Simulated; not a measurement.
**Ac: a line through a two-coordinate scan**

How does the energy of Ac (Fm-3m, No. 225; 1 atom in the cell) vary with volume per atom, at c/a of the conventional cell = 0.629?

Program: an electronic-structure code. Level of theory: DFT PBE, scalar-relativistic, plane waves, PAW. These are calculated values, not measurements.

### 1 The starting structure

Symmetry: Fm-3m, No. 225, cubic system. Conventional cell: a = 5.667 Å, b = 5.667 Å, c = 5.667 Å, α = 90.00°, β = 90.00°, γ = 90.00°. Ac (site symmetry m-3m) has 12 Ac at 4.01 Å as nearest neighbours.

Structure file:

```
Ac
1.0
     0.00000    2.83369    2.83369
     2.83369    0.00000    2.83369
     2.83369    2.83369    0.00000
Ac
1
Direct
  0.00000 0.00000 0.00000
```

It is the result of an earlier relaxation at this level (volume 45.51 Å³/atom; gap on the mesh: none (metal)).

### 2 Plan of the line

The energy is mapped over volume and the cell's shape.

The axes are (1) volume per atom: 7 values from 41.87 to 49.15 Å³; (2) c/a of the conventional cell: 9 values from 0.629 to 1.167.

Nothing else is relaxed (symmetry fixes all fractional coordinates). Energies count from the relaxed crystal. Points are written as (first, second).

### 3 Point (41.87 Å³, 0.629)

The input, input.yaml:

```yaml
crystal:
  lattice:
    - [0.0, 3.2162592205, 2.0236703015]
    - [3.2162592205, 0.0, 2.0236703015]
    - [3.2162592205, 3.2162592205, 0.0]
  atoms:
    - { symbol: Ac, position: [0.0, 0.0, 0.0] }
basis:
  ecutwfc: 600
  ecutrho_ratio: 5
kpoints:
  mp_grid: { grid: [16, 16, 16] }
hamiltonian:
  xc: pbe
scf:
  occupations: { method: gaussian, width: 0.15 }
output:
  forces: true
  stress: true
  eigenvalues: true
```

The run is started by

```console
$ dft run input.yaml --threads 2 --pin off --max-ram 5120MiB --backend cpu --events-out ev --progress --plain --runs-dir out
```

Standard output (excerpt; [...] marks lines left out):

```text
Warning: RAYON_NUM_THREADS=2 ignored (pool sized by the plan → 2); use --threads N
[...]
Pseudopotentials: kind: paw
Pseudopotential: Ac, paw, valence charge 21, recommended cutoff 590 eV (normal), Ac.paw
Functional definition: PBE
[...]
Crystal: 1 atoms, lattice volume = 41.867 Å³
Basis set: ecut = 600 eV, 1393 PW (Γ), exchange–correlation on 72×72×90 points (8 copies of the dense FFT grid, shifted against one another)
Bands: 15, of which v1, the nominal top of the filled ones, is band 11 counted from 1 (10 counted from 0)
Symmetry: 16 space group operations
Space group: I4/mmm (ITA 139), of the structure as read, at distance tolerance 3.5e-5 Å
k-points: 349 of 4096
[...]
SCF iter   1: F=—  HF=-16034.494082 eV  |F-HF|=—  |Δ(HF+E_count)|=         —  Δρ=9.55e-3  dr2=6.15e-2  ethr=3.10e-3  ⟨swp⟩=7.6  Hψ=34804  notcnv=0
[...]
SCF iter   6: F=-16034.468625 eV  HF=-16034.468625 eV  |F-HF|=7.98e-9  |Δ(HF+E_count)|=   1.24e-7  Δρ=8.23e-6  dr2=2.59e-8  ethr=4.76e-10  ⟨swp⟩=9.4  Hψ=33848  notcnv=0
[...]
SCF converged after 6 iterations
Free energy (F): -16034.468625 eV
[...]
E sigma→0 (E₀):  -16034.456214 eV
Entropy (-TS):   -0.024821 eV (-24.821 meV/atom)
Fermi energy:    13.693958 eV
[...]
--- Forces (eV/Å), atoms counted from 1 ---
  atom   1  Ac    -0.00000000     0.00000000    -0.00000000
[...]
--- Stress (GPa, compression-positive) ---
        2.855760       0.000000       0.000000
        0.000000       2.855760       0.000000
        0.000000       0.000000       1.788754
  P = ⅓ Tr σ = 2.5001 GPa (25.001 kbar)
--- Band table (eV; the first three rows and the last of 349) ---
  k-point 0: bands = ["-60.9033", "-60.9033", "-60.9000", "-60.8985", "-60.8959", "-21.7663", "-0.7768", "-0.7768", "-0.7218", "9.4658", "14.6097", "15.8692", "15.8692", "16.7324", "16.7399"]
[...]
```

Wall time 8.3 s (2 threads of Arm Neoverse V2, shared host); peak memory 0.63 GiB.

On the map this point reads 125 meV/atom.

### 4 Grid point (43.08 Å³, 0.629)

Edit input.yaml of step 3 so:

```diff
@@ -2,5 +2,5 @@
   lattice:
-    - [0.0, 3.2162592205, 2.0236703015]
-    - [3.2162592205, 0.0, 2.0236703015]
-    - [3.2162592205, 3.2162592205, 0.0]
+    - [0.0, 3.2470503424, 2.0430440755]
+    - [3.2470503424, 0.0, 2.0430440755]
+    - [3.2470503424, 3.2470503424, 0.0]
   atoms:
```

The run is started by

```console
$ dft run input.yaml --threads 2 --pin off --max-ram 5120MiB --backend cpu --events-out ev --progress --plain --runs-dir out
```

Standard output (excerpt; [...] marks lines left out):

```text
[...]
SCF converged after 6 iterations
Free energy (F): -16034.484068 eV
[...]
E sigma→0 (E₀):  -16034.471313 eV
Entropy (-TS):   -0.025509 eV (-25.509 meV/atom)
Fermi energy:    13.271160 eV
[...]
--- Forces (eV/Å), atoms counted from 1 ---
  atom   1  Ac     0.00000000     0.00000000     0.00000000
[...]
--- Stress (GPa, compression-positive) ---
        1.915974       0.000000       0.000000
        0.000000       1.915974       0.000000
        0.000000       0.000000       0.950246
  P = ⅓ Tr σ = 1.5941 GPa (15.941 kbar)
--- Band table (eV; the first three rows and the last of 349) ---
  k-point 0: bands = ["-61.3973", "-61.3973", "-61.3943", "-61.3926", "-61.3903", "-22.2357", "-1.2950", "-1.2950", "-1.2441", "9.0560", "14.1743", "15.3964", "15.3964", "16.2457", "16.3312"]
[...]
```

Wall time 8.5 s (2 threads of Arm Neoverse V2, shared host); peak memory 0.64 GiB.

That is 109 meV/atom from the zero.

### 5 The run at (44.29 Å³, 0.629)

Edit input.yaml of step 4 so:

```diff
@@ -2,5 +2,5 @@
   lattice:
-    - [0.0, 3.2470503424, 2.0430440755]
-    - [3.2470503424, 0.0, 2.0430440755]
-    - [3.2470503424, 3.2470503424, 0.0]
+    - [0.0, 3.2772436494, 2.0620417042]
+    - [3.2772436494, 0.0, 2.0620417042]
+    - [3.2772436494, 3.2772436494, 0.0]
   atoms:
```

The run is started by

```console
$ dft run input.yaml --threads 2 --pin off --max-ram 5120MiB --backend cpu --events-out ev --progress --plain --runs-dir out
```

Standard output (excerpt; [...] marks lines left out):

```text
Warning: RAYON_NUM_THREADS=2 ignored (pool sized by the plan → 2); use --threads N
[...]
Pseudopotentials: kind: paw
Pseudopotential: Ac, paw, valence charge 21, recommended cutoff 590 eV (normal), Ac.paw
Functional definition: PBE
[...]
Crystal: 1 atoms, lattice volume = 44.294 Å³
Basis set: ecut = 600 eV, 1481 PW (Γ), exchange–correlation on 72×72×90 points (8 copies of the dense FFT grid, shifted against one another)
Bands: 15, of which v1, the nominal top of the filled ones, is band 11 counted from 1 (10 counted from 0)
Symmetry: 16 space group operations
Space group: I4/mmm (ITA 139), of the structure as read, at distance tolerance 3.5e-5 Å
k-points: 349 of 4096
[...]
SCF iter   1: F=—  HF=-16034.514060 eV  |F-HF|=—  |Δ(HF+E_count)|=         —  Δρ=8.67e-3  dr2=5.57e-2  ethr=3.10e-3  ⟨swp⟩=7.6  Hψ=34843  notcnv=0
[...]
SCF iter   6: F=-16034.493035 eV  HF=-16034.493035 eV  |F-HF|=5.41e-9  |Δ(HF+E_count)|=   9.37e-9  Δρ=7.54e-6  dr2=2.64e-8  ethr=4.76e-10  ⟨swp⟩=9.2  Hψ=33248  notcnv=0
[...]
SCF converged after 6 iterations
Free energy (F): -16034.493035 eV
[...]
E sigma→0 (E₀):  -16034.479898 eV
Entropy (-TS):   -0.026273 eV (-26.273 meV/atom)
Fermi energy:    12.870808 eV
[...]
--- Forces (eV/Å), atoms counted from 1 ---
  atom   1  Ac     0.00000000     0.00000000    -0.00000000
[...]
--- Stress (GPa, compression-positive) ---
        1.084831       0.000000      -0.000000
        0.000000       1.084831      -0.000000
       -0.000000      -0.000000       0.202977
  P = ⅓ Tr σ = 0.7909 GPa (7.909 kbar)
--- Band table (eV; the first three rows and the last of 349) ---
  k-point 0: bands = ["-61.8676", "-61.8676", "-61.8648", "-61.8630", "-61.8610", "-22.6841", "-1.7867", "-1.7867", "-1.7394", "8.6717", "13.7615", "14.9480", "14.9480", "15.7837", "15.9420"]
[...]
```

Wall time 9 s (2 threads of Arm Neoverse V2, shared host); peak memory 0.65 GiB.

Energy on the map's scale: 100 meV/atom.

### 6 Grid point (45.51 Å³, 0.629)

The input, input.yaml:

```yaml
crystal:
  lattice:
    - [0.0, 3.3069130032, 2.0807096616]
    - [3.3069130032, 0.0, 2.0807096616]
    - [3.3069130032, 3.3069130032, 0.0]
  atoms:
    - { symbol: Ac, position: [0.0, 0.0, 0.0] }
basis:
  ecutwfc: 600
  ecutrho_ratio: 5
kpoints:
  mp_grid: { grid: [16, 16, 16] }
hamiltonian:
  xc: pbe
scf:
  occupations: { method: gaussian, width: 0.15 }
output:
  forces: true
  stress: true
  eigenvalues: true
  write_density: true
  write_potential: true
  elf: true
  volumetric_format: npy
```

The run is started by

```console
$ dft run input.yaml --threads 2 --pin off --max-ram 5120MiB --backend cpu --events-out ev --progress --plain --runs-dir out
```

Standard output (excerpt; [...] marks lines left out):

```text
Warning: RAYON_NUM_THREADS=2 ignored (pool sized by the plan → 2); use --threads N
[...]
Pseudopotentials: kind: paw
Pseudopotential: Ac, paw, valence charge 21, recommended cutoff 590 eV (normal), Ac.paw
Functional definition: PBE
[...]
Crystal: 1 atoms, lattice volume = 45.508 Å³
Basis set: ecut = 600 eV, 1553 PW (Γ), exchange–correlation on 72×72×90 points (8 copies of the dense FFT grid, shifted against one another)
Bands: 15, of which v1, the nominal top of the filled ones, is band 11 counted from 1 (10 counted from 0)
Symmetry: 16 space group operations
Space group: I4/mmm (ITA 139), of the structure as read, at distance tolerance 3.6e-5 Å
k-points: 349 of 4096
[...]
SCF iter   1: F=—  HF=-16034.515501 eV  |F-HF|=—  |Δ(HF+E_count)|=         —  Δρ=8.32e-3  dr2=5.38e-2  ethr=3.10e-3  ⟨swp⟩=7.6  Hψ=34900  notcnv=0
[...]
SCF iter   6: F=-16034.496274 eV  HF=-16034.496274 eV  |F-HF|=4.37e-9  |Δ(HF+E_count)|=   4.32e-9  Δρ=7.31e-6  dr2=2.73e-8  ethr=4.76e-10  ⟨swp⟩=12.9  Hψ=46404  notcnv=0
[...]
SCF converged after 6 iterations
Free energy (F): -16034.496274 eV
[...]
E sigma→0 (E₀):  -16034.482713 eV
Entropy (-TS):   -0.027123 eV (-27.123 meV/atom)
Fermi energy:    12.490344 eV
[...]
--- Forces (eV/Å), atoms counted from 1 ---
  atom   1  Ac     0.00000000     0.00000000     0.00000000
[...]
--- Stress (GPa, compression-positive) ---
        0.348868       0.000000       0.000000
        0.000000       0.348868       0.000000
        0.000000       0.000000      -0.461596
  P = ⅓ Tr σ = 0.0787 GPa (0.787 kbar)
--- Band table (eV; the first three rows and the last of 349) ---
  k-point 0: bands = ["-62.3167", "-62.3167", "-62.3142", "-62.3121", "-62.3105", "-23.1137", "-2.2547", "-2.2547", "-2.2104", "8.3102", "13.3687", "14.5214", "14.5214", "15.3439", "15.5701"]
[...]
```

Wall time 13 s (2 threads of Arm Neoverse V2, shared host); peak memory 0.65 GiB.

The maps below are laid out on the conventional cell.

Density in the ac plane at y = 0.000 (fractional), which holds Ac.

Values in e/Å³, 10 rows by 12 columns:
```
10.32  6.08  1.43  0.37  0.12  0.08  0.07  0.08  0.12  0.37  1.43  6.08
 1.80  1.32  0.54  0.20  0.09  0.07  0.07  0.07  0.09  0.20  0.54  1.32
 0.39  0.31  0.18  0.11  0.07  0.07  0.07  0.07  0.07  0.11  0.18  0.31
 0.12  0.11  0.09  0.08  0.07  0.07  0.07  0.07  0.07  0.08  0.09  0.11
 0.09  0.09  0.08  0.08  0.07  0.07  0.02  0.07  0.07  0.08  0.08  0.09
 0.12  0.11  0.09  0.08  0.07  0.07  0.07  0.07  0.07  0.08  0.09  0.11
 0.39  0.31  0.18  0.11  0.07  0.07  0.07  0.07  0.07  0.11  0.18  0.31
 1.80  1.32  0.54  0.20  0.09  0.07  0.07  0.07  0.09  0.20  0.54  1.32
10.32  6.08  1.43  0.37  0.12  0.08  0.07  0.08  0.12  0.37  1.43  6.08
46.44 10.50  2.14  0.51  0.14  0.08  0.08  0.08  0.14  0.51  2.14 10.50
```
Columns run along a and rows up along c, over one cell in 12 and 10 even steps from the bottom left corner. Atoms in the plane (fractional): Ac at (0.00, 0.00).

ELF in the same plane.

Ten even steps from '0' (0.00) to '9' (0.68):
```
003799742245654224799730
346999632345654323699964
889997432345654323479998
999975322345654322357999
877643223455655432234677
444332334555555543323344
333333455666666655433333
333445666666666666654433
334456677666666677665443
333445666666666666654433
333333455666666655433333
444332334555555543323344
877643223455655432234677
999975322345654322357999
889997432345654323479998
346999632345654323699964
003799742245654224799730
001699853245654235899610
```
Columns run along a and rows up along c, over one cell in 24 and 18 even steps from the bottom left corner. Atoms in the plane (fractional): Ac at (0.00, 0.00).

Both are smooth PAW fields of the valence electrons: close to the nuclei they are not physical.

The highest ELF values outside the cores: 0.49 between the atoms, 2.5 Å from Ac.

Energy on the map's scale: 97 meV/atom.

### 7 Point (46.72 Å³, 0.629)

The input, input.yaml:

```yaml
crystal:
  lattice:
    - [0.0, 3.3360391606, 2.0990358398]
    - [3.3360391606, 0.0, 2.0990358398]
    - [3.3360391606, 3.3360391606, 0.0]
  atoms:
    - { symbol: Ac, position: [0.0, 0.0, 0.0] }
basis:
  ecutwfc: 600
  ecutrho_ratio: 5
kpoints:
  mp_grid: { grid: [16, 16, 16] }
hamiltonian:
  xc: pbe
scf:
  occupations: { method: gaussian, width: 0.15 }
output:
  forces: true
  stress: true
  eigenvalues: true
```

The run is started by

```console
$ dft run input.yaml --threads 2 --pin off --max-ram 5120MiB --backend cpu --events-out ev --progress --plain --runs-dir out
```

Standard output (excerpt; [...] marks lines left out):

```text
[...]
SCF converged after 6 iterations
Free energy (F): -16034.494437 eV
[...]
E sigma→0 (E₀):  -16034.480416 eV
Entropy (-TS):   -0.028041 eV (-28.041 meV/atom)
Fermi energy:    12.128659 eV
[...]
--- Forces (eV/Å), atoms counted from 1 ---
  atom   1  Ac    -0.00000000     0.00000000     0.00000000
[...]
--- Stress (GPa, compression-positive) ---
       -0.301574       0.000000       0.000000
        0.000000      -0.301574       0.000000
        0.000000       0.000000      -1.050585
  P = ⅓ Tr σ = -0.5512 GPa (-5.512 kbar)
--- Band table (eV; the first three rows and the last of 349) ---
  k-point 0: bands = ["-62.7456", "-62.7456", "-62.7432", "-62.7410", "-62.7396", "-23.5250", "-2.7002", "-2.7002", "-2.6586", "7.9699", "12.9949", "14.1157", "14.1157", "14.9251", "15.2150"]
[...]
```

Run time: 9.5 s. Hardware: 2 threads of Arm Neoverse V2, shared host; peak memory 0.66 GiB.

Energy on the map's scale: 99 meV/atom.

### 8 Grid point (47.94 Å³, 0.629)

Edit input.yaml of step 7 so:

```diff
@@ -2,5 +2,5 @@
   lattice:
-    - [0.0, 3.3360391606, 2.0990358398]
-    - [3.3360391606, 0.0, 2.0990358398]
-    - [3.3360391606, 3.3360391606, 0.0]
+    - [0.0, 3.3646870297, 2.1170610791]
+    - [3.3646870297, 0.0, 2.1170610791]
+    - [3.3646870297, 3.3646870297, 0.0]
   atoms:
```

The run is started by

```console
$ dft run input.yaml --threads 2 --pin off --max-ram 5120MiB --backend cpu --events-out ev --progress --plain --runs-dir out
```

Standard output (excerpt; [...] marks lines left out):

```text
Warning: RAYON_NUM_THREADS=2 ignored (pool sized by the plan → 2); use --threads N
[...]
Pseudopotentials: kind: paw
Pseudopotential: Ac, paw, valence charge 21, recommended cutoff 590 eV (normal), Ac.paw
Functional definition: PBE
[...]
Crystal: 1 atoms, lattice volume = 47.935 Å³
Basis set: ecut = 600 eV, 1601 PW (Γ), exchange–correlation on 72×72×90 points (8 copies of the dense FFT grid, shifted against one another)
Bands: 15, of which v1, the nominal top of the filled ones, is band 11 counted from 1 (10 counted from 0)
Symmetry: 16 space group operations
Space group: I4/mmm (ITA 139), of the structure as read, at distance tolerance 3.6e-5 Å
k-points: 349 of 4096
[...]
SCF iter   1: F=—  HF=-16034.504287 eV  |F-HF|=—  |Δ(HF+E_count)|=         —  Δρ=7.80e-3  dr2=5.17e-2  ethr=3.10e-3  ⟨swp⟩=7.8  Hψ=35234  notcnv=0
[...]
SCF iter   6: F=-16034.488101 eV  HF=-16034.488101 eV  |F-HF|=2.47e-9  |Δ(HF+E_count)|=   3.02e-8  Δρ=7.07e-6  dr2=3.08e-8  ethr=4.76e-10  ⟨swp⟩=9.2  Hψ=33186  notcnv=0
[...]
SCF converged after 6 iterations
Free energy (F): -16034.488101 eV
[...]
E sigma→0 (E₀):  -16034.473611 eV
Entropy (-TS):   -0.028980 eV (-28.980 meV/atom)
Fermi energy:    11.783833 eV
[...]
--- Forces (eV/Å), atoms counted from 1 ---
  atom   1  Ac     0.00000000     0.00000000     0.00000000
[...]
--- Stress (GPa, compression-positive) ---
       -0.877725       0.000000       0.000000
        0.000000      -0.877725       0.000000
        0.000000       0.000000      -1.574519
  P = ⅓ Tr σ = -1.1100 GPa (-11.100 kbar)
--- Band table (eV; the first three rows and the last of 349) ---
  k-point 0: bands = ["-63.1562", "-63.1562", "-63.1540", "-63.1516", "-63.1505", "-23.9199", "-3.1255", "-3.1255", "-3.0862", "7.6486", "12.6383", "13.7286", "13.7286", "14.5253", "14.8747"]
[...]
```

Run time: 9.7 s. Hardware: 2 threads of Arm Neoverse V2, shared host; peak memory 0.68 GiB.

On the map this point reads 105 meV/atom.

### 9 Point (49.15 Å³, 0.629)

Edit input.yaml of step 8 so:

```diff
@@ -2,5 +2,5 @@
   lattice:
-    - [0.0, 3.3646870297, 2.1170610791]
-    - [3.3646870297, 0.0, 2.1170610791]
-    - [3.3646870297, 3.3646870297, 0.0]
+    - [0.0, 3.3928552015, 2.1347844928]
+    - [3.3928552015, 0.0, 2.1347844928]
+    - [3.3928552015, 3.3928552015, 0.0]
   atoms:
```

The run is started by

```console
$ dft run input.yaml --threads 2 --pin off --max-ram 5120MiB --backend cpu --events-out ev --progress --plain --runs-dir out
```

Standard output (excerpt; [...] marks lines left out):

```text
[...]
SCF converged after 6 iterations
Free energy (F): -16034.477772 eV
[...]
E sigma→0 (E₀):  -16034.462827 eV
Entropy (-TS):   -0.029890 eV (-29.890 meV/atom)
Fermi energy:    11.454995 eV
[...]
--- Forces (eV/Å), atoms counted from 1 ---
  atom   1  Ac     0.00000000     0.00000000    -0.00000000
[...]
--- Stress (GPa, compression-positive) ---
       -1.388907       0.000000      -0.000000
        0.000000      -1.388907      -0.000000
       -0.000000      -0.000000      -2.043089
  P = ⅓ Tr σ = -1.6070 GPa (-16.070 kbar)
--- Band table (eV; the first three rows and the last of 349) ---
  k-point 0: bands = ["-63.5494", "-63.5494", "-63.5474", "-63.5448", "-63.5441", "-24.2991", "-3.5318", "-3.5318", "-3.4945", "7.3449", "12.2980", "13.3591", "13.3591", "14.1434", "14.5487"]
[...]
```

Wall time 10 s (2 threads of Arm Neoverse V2, shared host); peak memory 0.69 GiB.

That is 115 meV/atom from the zero.

### 10 Changing settings: starting moments, mp_grid.grid [11, 11, 11], spin_polarized true

The input, input.yaml:

```yaml
crystal:
  lattice:
    - [0.0, 3.3928552015, 2.1347844928]
    - [3.3928552015, 0.0, 2.1347844928]
    - [3.3928552015, 3.3928552015, 0.0]
  atoms:
    - { symbol: Ac, position: [0.0, 0.0, 0.0], spin: 0.2 }
basis:
  ecutwfc: 600
  ecutrho_ratio: 5
kpoints:
  mp_grid: { grid: [11, 11, 11] }
hamiltonian:
  xc: pbe
scf:
  occupations: { method: gaussian, width: 0.15 }
output:
  forces: true
  eigenvalues: true
  stress: true
magnetization:
  spin_polarized: true
```

The run is started by

```console
$ dft run input.yaml --threads 2 --pin off --max-ram 5120MiB --backend cpu --events-out ev --progress --plain --runs-dir out
```

Standard output (excerpt; [...] marks lines left out):

```text
Warning: RAYON_NUM_THREADS=2 ignored (pool sized by the plan → 2); use --threads N
[...]
Pseudopotentials: kind: paw
Pseudopotential: Ac, paw, valence charge 21, recommended cutoff 590 eV (normal), Ac.paw
Functional definition: PBE
[...]
Crystal: 1 atoms, lattice volume = 49.149 Å³
Basis set: ecut = 600 eV, 1633 PW (Γ), exchange–correlation on 72×72×90 points (8 copies of the dense FFT grid, shifted against one another)
Bands: 15, of which v1, the nominal top of the filled ones, is band 11 counted from 1 (10 counted from 0)
Symmetry: 16 space group operations
Space group: I4/mmm (ITA 139), of the structure as read, at distance tolerance 3.7e-5 Å
Magnetic group: BNS 139.531 (UNI 1191), of the structure as read, at distance tolerance 3.7e-5 Å
k-points: 126 of 1331
[...]
Starting moments: Σ|m| = 0.2 μB on 1 of 1 site
[...]
SCF iter   1: F=—  HF=-16034.492100 eV  |F-HF|=—  |Δ(HF+E_count)|=         —  Δρ=4.12e-3 (↑4.12e-3 ↓3.60e-3)  dr2=5.07e-2  dr2_m=2.98e-4  M=0.145 μB ∫|m|=0.146 μB  β_m=0.30  ethr=2.43e-4  ⟨swp⟩=1.0  Hψ=31321  notcnv=0
[...]
WARN: the starting moments were not kept: the SCF closed with an absolute magnetisation of 8.4e-6 μB, where they sum to 0.2 μB in size (1 site). That is at most 0.1 of that sum. Measured as dr2_m measures the in/out step, that magnetisation stands 5.9e-12 eV from none, at or under the [...]
SCF converged after 11 iterations
Magnetization: 0.0000 μB (10.5000 up, 10.5000 down)
Absolute magnetization: 0.0000 μB (∫|ρ↑−ρ↓|, with the PAW one-centre terms)
Spin contamination: 0.0000 ħ² per cell (⟨S²⟩ above its minimum at these occupations)
Per-site moments (μB) at R_I (Å): [(4.050630775432428e-6, 1.65354221531998)]
Free energy (F): -16034.478233 eV
[...]
E sigma→0 (E₀):  -16034.463341 eV
Entropy (-TS):   -0.029785 eV (-29.785 meV/atom)
Fermi energy:    11.455735 eV
[...]
--- Forces (eV/Å), atoms counted from 1 ---
  atom   1  Ac     0.00000000    -0.00000000     0.00000000
[...]
--- Stress (GPa, compression-positive) ---
       -1.356523       0.000000      -0.000000
        0.000000      -1.356523      -0.000000
       -0.000000      -0.000000      -2.073987
  P = ⅓ Tr σ = -1.5957 GPa (-15.957 kbar)
--- Band table (eV; the first three rows and the last of 252) ---
  k-point 0 ↑: bands = ["-63.5488", "-63.5488", "-63.5466", "-63.5445", "-63.5435", "-24.2985", "-3.5310", "-3.5310", "-3.4945", "7.3449", "12.2982", "13.3590", "13.3590", "14.1432", "14.5489"]
[...]
```

Wall time 13 s (2 threads of Arm Neoverse V2, shared host); peak memory 0.59 GiB.

| run | ending | energy change | pressure (GPa) | gap (eV) | force (eV/Å) | cycles | time |
| --- | --- | --- | --- | --- | --- | --- | --- |
| step 9 | converged | 0 | -1.6 | 0.00 | 0.00 | 6 | 10 s |
| variant | converged | -0.5 meV/atom | -1.6 | 0.00 | 0.00 | 11 | 13 s |

With the changed k-point mesh and spin polarisation the energy stays within 0.5 meV/atom: no moment survives, so both runs end on the same non-magnetic state.

### 11 The line in numbers

| volume per atom (Å³) | step | energy (meV/atom) | slope (meV/atom per Å³) | pressure (GPa) |
| --- | --- | --- | --- | --- |
| 41.87 | 3 | 125 | −15.6 | 2.50 |
| 43.08 | 4 | 109 | −10.0 | 1.59 |
| 44.29 | 5 | 100 | −4.9 | 0.79 |
| 45.51 | 6 | 97 | −0.5 | 0.08 |
| 46.72 | 7 | 99 | 3.4 | −0.55 |
| 47.94 | 8 | 105 | 6.9 | −1.11 |
| 49.15 | 9 | 115 | 10.0 | −1.61 |

Energies count from the relaxed crystal. Slopes come from the forces and the stress, not from differences of energies.

```
                                                                                                run        outcome
step 10, run with starting moments, mp_grid.grid [11, 11, 11], spin_polarized true (against step 9)  -0.5 meV/atom
```

**Reading.** The lowest point of the line is at 45.51 Å³, 97 meV/atom from the zero. A fit to energies and slopes at the lowest point and its two neighbours puts the minimum at 45.653 Å³, with a curvature of about 3.4 meV/atom per (Å³)². V·d²E/dV² there is about 25 GPa, a bulk modulus under this line's constraint. The well is lopsided: two grid steps out, the energy rises by 12 meV/atom towards smaller values and 8 meV/atom towards larger ones. The highest point, at 41.87 Å³, lies 28 meV/atom above the lowest. This is one cut through a surface in two coordinates; the map's lowest point lies off it. Spin-orbit coupling is left out, which matters for the bands of Ac.
